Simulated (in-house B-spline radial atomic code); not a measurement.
**Gd³⁹⁺: excited configurations in jj coupling**

Aim: the energies of several excited configurations of Gd³⁹⁺ above a reference configuration, each from its own self-consistent run.

Method: Dirac-Hartree-Fock, average of configuration, Fermi nucleus, basis-set limit. Code: in-house B-spline radial atomic code version 1.

**1. The system**

| Property | Result |
| --- | --- |
| element | gadolinium (Z = 64) |
| charge | +39 |
| electrons | 25 |
| configuration | 1s2 2s2 2p6 3s2 3p6 3d-4 3d+3 |
| Hamiltonian | Dirac-Coulomb |
| nucleus | Fermi, rms radius 5.157 fm |

In configurations, a minus sign after the shell means j = l − 1/2 and a plus sign j = l + 1/2; the count of electrons follows.

Input settings:

```ini
Z = 64
electrons = 25.0
configuration = 1s2 2s2 2p6 3s2 3p6 3d-4 3d+3
hamiltonian = dirac
method = hf
spin_polarised = False
nucleus = fermi
rms_radius = 5.1569
mass_number = 158
atomic_mass = 157.9241112
speed_of_light = 137.035999084
```

From the earlier run of the reference: total energy -10210.304544 hartree. Levels, eight at most:

| orbital | occupation | energy (eV) | <r> (bohr) |
| --- | --- | --- | --- |
| 2s1/2 | 2 | -10321.9 | 0.09225 |
| 2p1/2 | 2 | -9892.45 | 0.07721 |
| 2p3/2 | 4 | -9179.95 | 0.08383 |
| 3s1/2 | 2 | -3606.81 | 0.2349 |
| 3p1/2 | 2 | -3430.95 | 0.2239 |
| 3p3/2 | 4 | -3258.51 | 0.2354 |
| 3d3/2 | 4 | -2981.03 | 0.2061 |
| 3d5/2 | 3 | -2942.85 | 0.2096 |

**2. 1s2 2s2 2p6 3s2 3p6 3d-4 3d+2 4d+1**

Settings: those of step 1 with these lines changed.

```diff
@@ -2,3 +2,3 @@
 electrons = 25.0
-configuration = 1s2 2s2 2p6 3s2 3p6 3d-4 3d+3
+configuration = 1s2 2s2 2p6 3s2 3p6 3d-4 3d+2 4d+1
 hamiltonian = dirac
```

Main fields of the result record, rounded:

```text
{
  "status": "converged",
  "iterations": 8,
  "energy [hartree]": {"total": -10158.5213204, "kinetic": 11159.2575709, "nuclear": -23035.9019782, "coulomb": 1890.63704507, "exact_exchange": -172.513958269},
  "breit [hartree]": {"gaunt": 10.87964, "retardation": -1.100268, "frequency_dependence": -0.1538661},
  "qed [hartree]": {"self_energy": 8.078813, "uehling": -1.306413, "wichmann_kroll": 0.04125484},
  "recoil [hartree]": 0.02411009,
  "total_with_corrections [hartree]": -10142.058055,
  "orbitals [hartree, bohr; first row names the columns]": [
    ["name", "occ", "eps", "<r>"],
    ["1s1/2", 2.0, -1929.9744, 0.021901],
    ["2s1/2", 2.0, -381.54613, 0.092203],
    ["2p1/2", 2.0, -365.84401, 0.077181],
    ["2p3/2", 4.0, -339.55903, 0.083758],
    ["3s1/2", 2.0, -133.883, 0.23398],
    ["3p1/2", 2.0, -127.54981, 0.22278],
    ["3p3/2", 4.0, -121.00297, 0.23429],
    ["3d3/2", 4.0, -111.18672, 0.20463],
    ["3d5/2", 2.0, -109.77498, 0.20734],
    ["4d5/2", 1.0, -56.25876, 0.46255]
  ],
  "sum_r [bohr^k]": {"-1": 359.9481, "1": 4.264024, "2": 1.102246},
  "energy_minus_base [hartree]": 51.7832239,
  "energy_minus_base_with_corrections [hartree]": 51.7534719
}
```

It took 0.28 s on 1 thread, shared host.

energy_minus_base is the energy less that of the reference run.

**3. 1s2 2s2 2p6 3s2 3p6 3d-1 3d+5 7d-1**

Settings: those of step 2 with these lines changed.

```diff
@@ -2,3 +2,3 @@
 electrons = 25.0
-configuration = 1s2 2s2 2p6 3s2 3p6 3d-4 3d+2 4d+1
+configuration = 1s2 2s2 2p6 3s2 3p6 3d-1 3d+5 7d-1
 hamiltonian = dirac
```

Main fields:

```text
{
  "status": "converged",
  "iterations": 12,
  "energy [hartree]": {"total": -10115.7920648, "kinetic": 11108.822494, "nuclear": -22899.2362533, "coulomb": 1845.61674587, "exact_exchange": -170.995051348},
  "breit [hartree]": {"gaunt": 10.76326, "retardation": -1.095234, "frequency_dependence": -0.155987},
  "qed [hartree]": {"self_energy": 8.090157, "uehling": -1.306663, "wichmann_kroll": 0.04126269},
  "recoil [hartree]": 0.02410861,
  "total_with_corrections [hartree]": -10099.4311636,
  "orbitals [hartree, bohr; first row names the columns]": [
    ["name", "occ", "eps", "<r>"],
    ["1s1/2", 2.0, -1932.1285, 0.021901],
    ["2s1/2", 2.0, -383.56414, 0.09217],
    ["2p1/2", 2.0, -367.39723, 0.077019],
    ["2p3/2", 4.0, -341.88287, 0.083794],
    ["3s1/2", 2.0, -135.49536, 0.23359],
    ["3p1/2", 2.0, -128.38847, 0.22283],
    ["3p3/2", 4.0, -122.9796, 0.2335],
    ["3d3/2", 1.0, -112.53798, 0.20609],
    ["3d5/2", 5.0, -111.51142, 0.20756],
    ["7d3/2", 1.0, -17.677955, 1.6414]
  ],
  "sum_r [bohr^k]": {"-1": 357.8127, "1": 5.449524, "2": 3.895477},
  "energy_minus_base [hartree]": 94.5124796,
  "energy_minus_base_with_corrections [hartree]": 94.3803633
}
```

It took 0.47 s on 1 thread, shared host.

**4. 1s2 2s2 2p6 3s2 3p-2 3p+3 3d-2 3d+5 7s1**

Settings: those of step 3 with these lines changed.

```diff
@@ -2,3 +2,3 @@
 electrons = 25.0
-configuration = 1s2 2s2 2p6 3s2 3p6 3d-1 3d+5 7d-1
+configuration = 1s2 2s2 2p6 3s2 3p-2 3p+3 3d-2 3d+5 7s1
 hamiltonian = dirac
```

Main fields:

```text
{
  "status": "converged",
  "iterations": 8,
  "energy [hartree]": {"total": -10106.6389758, "kinetic": 11099.746578, "nuclear": -22888.3055387, "coulomb": 1849.63713907, "exact_exchange": -167.717154127},
  "breit [hartree]": {"gaunt": 10.70498, "retardation": -1.082049, "frequency_dependence": -0.1486471},
  "qed [hartree]": {"self_energy": 8.081459, "uehling": -1.307488, "wichmann_kroll": 0.04128578},
  "recoil [hartree]": 0.02401578,
  "total_with_corrections [hartree]": -10090.3254174,
  "orbitals [hartree, bohr; first row names the columns]": [
    ["name", "occ", "eps", "<r>"],
    ["1s1/2", 2.0, -1932.1665, 0.021898],
    ["2s1/2", 2.0, -383.15074, 0.092165],
    ["2p1/2", 2.0, -367.18375, 0.077039],
    ["2p3/2", 4.0, -341.38046, 0.083875],
    ["3s1/2", 2.0, -135.05431, 0.23385],
    ["3p1/2", 2.0, -128.35869, 0.22293],
    ["3p3/2", 3.0, -122.78793, 0.23367],
    ["3d3/2", 2.0, -112.43661, 0.20454],
    ["3d5/2", 5.0, -111.04906, 0.20791],
    ["7s1/2", 1.0, -18.886793, 1.59]
  ],
  "sum_r [bohr^k]": {"-1": 357.6419, "1": 5.37096, "2": 3.667329},
  "energy_minus_base [hartree]": 103.665569,
  "energy_minus_base_with_corrections [hartree]": 103.486109
}
```

It took 0.35 s on 1 thread, shared host.

**5. Run with 1s2 2s2 2p6 3s2 3p6 3d+6 5f+1**

Settings: those of step 4 with these lines changed.

```diff
@@ -2,3 +2,3 @@
 electrons = 25.0
-configuration = 1s2 2s2 2p6 3s2 3p-2 3p+3 3d-2 3d+5 7s1
+configuration = 1s2 2s2 2p6 3s2 3p6 3d+6 5f+1
 hamiltonian = dirac
```

Main fields:

```text
{
  "status": "converged",
  "iterations": 8,
  "energy [hartree]": {"total": -10130.3543618, "kinetic": 11120.539072, "nuclear": -22943.3581222, "coulomb": 1868.2199882, "exact_exchange": -175.755299795},
  "breit [hartree]": {"gaunt": 10.75249, "retardation": -1.095652, "frequency_dependence": -0.1567323},
  "qed [hartree]": {"self_energy": 8.093775, "uehling": -1.306675, "wichmann_kroll": 0.04126304},
  "recoil [hartree]": 0.02414008,
  "total_with_corrections [hartree]": -10114.0017535,
  "orbitals [hartree, bohr; first row names the columns]": [
    ["name", "occ", "eps", "<r>"],
    ["1s1/2", 2.0, -1931.4389, 0.021901],
    ["2s1/2", 2.0, -382.82376, 0.092162],
    ["2p1/2", 2.0, -366.48755, 0.076967],
    ["2p3/2", 4.0, -341.25267, 0.08381],
    ["3s1/2", 2.0, -134.72462, 0.23365],
    ["3p1/2", 2.0, -127.33971, 0.22305],
    ["3p3/2", 4.0, -122.34024, 0.23348],
    ["3d5/2", 6.0, -110.78292, 0.2076],
    ["5f7/2", 1.0, -33.191426, 0.75071]
  ],
  "sum_r [bohr^k]": {"-1": 358.5021, "1": 4.560924, "2": 1.503685},
  "energy_minus_base [hartree]": 79.9501825,
  "energy_minus_base_with_corrections [hartree]": 79.8097734
}
```

It took 0.27 s on 1 thread, shared host.

**6. Run with 1s2 2s2 2p6 3s2 3p6 3d+6 6s1**

Settings: those of step 5 with these lines changed.

```diff
@@ -2,3 +2,3 @@
 electrons = 25.0
-configuration = 1s2 2s2 2p6 3s2 3p6 3d+6 5f+1
+configuration = 1s2 2s2 2p6 3s2 3p6 3d+6 6s1
 hamiltonian = dirac
```

Main fields:

```text
{
  "status": "converged",
  "iterations": 8,
  "energy [hartree]": {"total": -10123.5584289, "kinetic": 11115.443026, "nuclear": -22919.4109739, "coulomb": 1856.00451871, "exact_exchange": -175.594999769},
  "breit [hartree]": {"gaunt": 10.7602, "retardation": -1.09566, "frequency_dependence": -0.1566388},
  "qed [hartree]": {"self_energy": 8.103161, "uehling": -1.308093, "wichmann_kroll": 0.04130689},
  "recoil [hartree]": 0.02415604,
  "total_with_corrections [hartree]": -10107.1899929,
  "orbitals [hartree, bohr; first row names the columns]": [
    ["name", "occ", "eps", "<r>"],
    ["1s1/2", 2.0, -1931.8874, 0.021901],
    ["2s1/2", 2.0, -383.34255, 0.092163],
    ["2p1/2", 2.0, -366.98849, 0.076972],
    ["2p3/2", 4.0, -341.7578, 0.083815],
    ["3s1/2", 2.0, -135.2435, 0.23355],
    ["3p1/2", 2.0, -127.85903, 0.22297],
    ["3p3/2", 4.0, -122.84308, 0.23339],
    ["3d5/2", 6.0, -111.28481, 0.20752],
    ["6s1/2", 1.0, -26.394682, 1.1387]
  ],
  "sum_r [bohr^k]": {"-1": 358.1279, "1": 4.947782, "2": 2.309223},
  "energy_minus_base [hartree]": 86.7461154,
  "energy_minus_base_with_corrections [hartree]": 86.6215341
}
```

Wall time 0.24 s (1 thread, shared host).

**7. Configuration 1s2 2s2 2p6 3s2 3p6 3d-2 3d+5**

Settings: those of step 6 with these lines changed.

```diff
@@ -2,3 +2,3 @@
 electrons = 25.0
-configuration = 1s2 2s2 2p6 3s2 3p6 3d+6 6s1
+configuration = 1s2 2s2 2p6 3s2 3p6 3d-2 3d+5
 hamiltonian = dirac
```

Main fields:

```text
{
  "status": "converged",
  "iterations": 8,
  "energy [hartree]": {"total": -10207.7109658, "kinetic": 11202.170789, "nuclear": -23168.4213789, "coulomb": 1933.62336724, "exact_exchange": -175.083743096},
  "breit [hartree]": {"gaunt": 10.8509, "retardation": -1.106694, "frequency_dependence": -0.155325},
  "qed [hartree]": {"self_energy": 8.083708, "uehling": -1.305998, "wichmann_kroll": 0.04124166},
  "recoil [hartree]": 0.02412684,
  "total_with_corrections [hartree]": -10191.2790084,
  "orbitals [hartree, bohr; first row names the columns]": [
    ["name", "occ", "eps", "<r>"],
    ["1s1/2", 2.0, -1927.8674, 0.0219],
    ["2s1/2", 2.0, -379.47467, 0.092243],
    ["2p1/2", 2.0, -363.35781, 0.077115],
    ["2p3/2", 4.0, -337.71194, 0.083867],
    ["3s1/2", 2.0, -132.59547, 0.23487],
    ["3p1/2", 2.0, -125.6014, 0.22414],
    ["3p3/2", 4.0, -120.04203, 0.23512],
    ["3d3/2", 2.0, -109.51129, 0.20601],
    ["3d5/2", 5.0, -108.26789, 0.20949]
  ],
  "sum_r [bohr^k]": {"-1": 362.0187, "1": 4.035952, "2": 0.9219086},
  "energy_minus_base [hartree]": 2.59357859,
  "energy_minus_base_with_corrections [hartree]": 2.53251854
}
```

Run time: 0.25 s. Hardware: 1 thread, shared host.

**8. 1s2 2s2 2p6 3s2 3p6 3d-1 3d+6**

Settings: those of step 7 with these lines changed.

```diff
@@ -2,3 +2,3 @@
 electrons = 25.0
-configuration = 1s2 2s2 2p6 3s2 3p6 3d-2 3d+5
+configuration = 1s2 2s2 2p6 3s2 3p6 3d-1 3d+6
 hamiltonian = dirac
```

Main fields:

```text
{
  "status": "converged",
  "iterations": 8,
  "energy [hartree]": {"total": -10206.5333182, "kinetic": 11198.4206332, "nuclear": -23162.2268218, "coulomb": 1935.30995623, "exact_exchange": -178.037085759},
  "breit [hartree]": {"gaunt": 10.8353, "retardation": -1.106584, "frequency_dependence": -0.1560433},
  "qed [hartree]": {"self_energy": 8.087303, "uehling": -1.306026, "wichmann_kroll": 0.04124254},
  "recoil [hartree]": 0.02413012,
  "total_with_corrections [hartree]": -10190.1140001,
  "orbitals [hartree, bohr; first row names the columns]": [
    ["name", "occ", "eps", "<r>"],
    ["1s1/2", 2.0, -1927.9659, 0.0219],
    ["2s1/2", 2.0, -379.54744, 0.092238],
    ["2p1/2", 2.0, -363.26404, 0.077066],
    ["2p3/2", 4.0, -337.88729, 0.083886],
    ["3s1/2", 2.0, -132.61828, 0.23485],
    ["3p1/2", 2.0, -125.3583, 0.22427],
    ["3p3/2", 4.0, -120.18804, 0.23499],
    ["3d3/2", 1.0, -109.49026, 0.20599],
    ["3d5/2", 6.0, -108.32682, 0.20942]
  ],
  "sum_r [bohr^k]": {"-1": 361.9219, "1": 4.038654, "2": 0.923071},
  "energy_minus_base [hartree]": 3.77122617,
  "energy_minus_base_with_corrections [hartree]": 3.69752686
}
```

It took 0.24 s on 1 thread, shared host.

**9. Energies above the reference**

| net move | configuration | energy above the reference (eV) | with Breit, QED, recoil (eV) | largest <r> (bohr) |
| --- | --- | --- | --- | --- |
| 2×3d3/2 → 2×3d5/2 | 1s2 2s2 2p6 3s2 3p6 3d-2 3d+5 | 70.575 | 68.913 | 0.235 |
| 3×3d3/2 → 3×3d5/2 | 1s2 2s2 2p6 3s2 3p6 3d-1 3d+6 | 102.62 | 100.61 | 0.235 |
| 3d5/2 → 4d5/2 | 1s2 2s2 2p6 3s2 3p6 3d-4 3d+2 4d+1 | 1409.09 | 1408.28 | 0.463 |
| 4×3d3/2 → 3×3d5/2, 5f7/2 | 1s2 2s2 2p6 3s2 3p6 3d+6 5f+1 | 2175.56 | 2171.73 | 0.751 |
| 4×3d3/2 → 3×3d5/2, 6s | 1s2 2s2 2p6 3s2 3p6 3d+6 6s1 | 2360.48 | 2357.09 | 1.14 |
| 3×3d3/2 → 2×3d5/2, 7d3/2 | 1s2 2s2 2p6 3s2 3p6 3d-1 3d+5 7d-1 | 2571.82 | 2568.22 | 1.64 |
| 2×3d3/2, 3p3/2 → 2×3d5/2, 7s | 1s2 2s2 2p6 3s2 3p-2 3p+3 3d-2 3d+5 7s1 | 2820.88 | 2816.00 | 1.59 |

**Reading.** At the bottom stands 2×3d3/2 → 2×3d5/2 (70.575 eV), at the top 2×3d3/2, 3p3/2 → 2×3d5/2, 7s (2820.88 eV). Two partly filled shells share a symmetry and can mix in the average, which may lower the energy, for: 3d5/2 → 4d5/2; 3×3d3/2 → 2×3d5/2, 7d3/2. These are averages over configurations, without correlation, not spectroscopic levels.
